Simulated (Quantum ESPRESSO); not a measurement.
BaH2: equation of state with PBEsol+D3(BJ)

The system is BaH2.

```
CELL_PARAMETERS angstrom
4.29464 0.00000 0.00000
-2.14732 3.71927 0.00000
0.00000 0.00000 3.02957
ATOMIC_POSITIONS crystal
Ba 0.00000 0.00000 0.00000
H 0.66667 0.33333 0.50000
H 0.33333 0.66667 0.50000
```

The cell was built by a generator and needn't be a form met in nature.

* Program: Quantum ESPRESSO 7.5
* Task: equation of state
* Functional: PBEsol
* Dispersion: D3(BJ)
* Potentials or basis: GBRV 1.5 LDA
* Cutoff: 612 eV
* Density cutoff: 4898 eV
* k mesh: 7 × 7 × 9
* Occupations: cold, width 0.136 eV
* Spin: no spin polarisation
* Mixing beta: 0.5
* Most SCF iterations: 120
* SCF threshold: 6e-10 Ry

```
Equilibrium volume                        : 14.77 Å³/atom (rough: see the caveat)
Bulk modulus at fixed shape and positions : 49 GPa (rough)
```

Energy against volume, from the lowest point:
```
volume (Å³/atom)  energy (meV/atom)
          15.163               0.00
          15.485               3.31
          15.808               8.25
          16.130              14.64
          16.453              22.29
          16.776              31.07
          17.098              40.82
```

All runs of the series together: 3.6 min on 1 thread of Intel(R) Xeon(R) Platinum 8175M CPU @ 2.50GHz (Skylake/Cascade Lake), on a shared host.

Caveat: the potentials were made for another functional, which shifts forces and pressure; the minimum lies near or beyond the end of the volumes run; the cell was scaled at fixed shape and fractional positions, which overstates the stiffness of a crystal with free parameters, most of all of layers and chains. The run has no spin-orbit coupling, so splittings on Ba are missing.
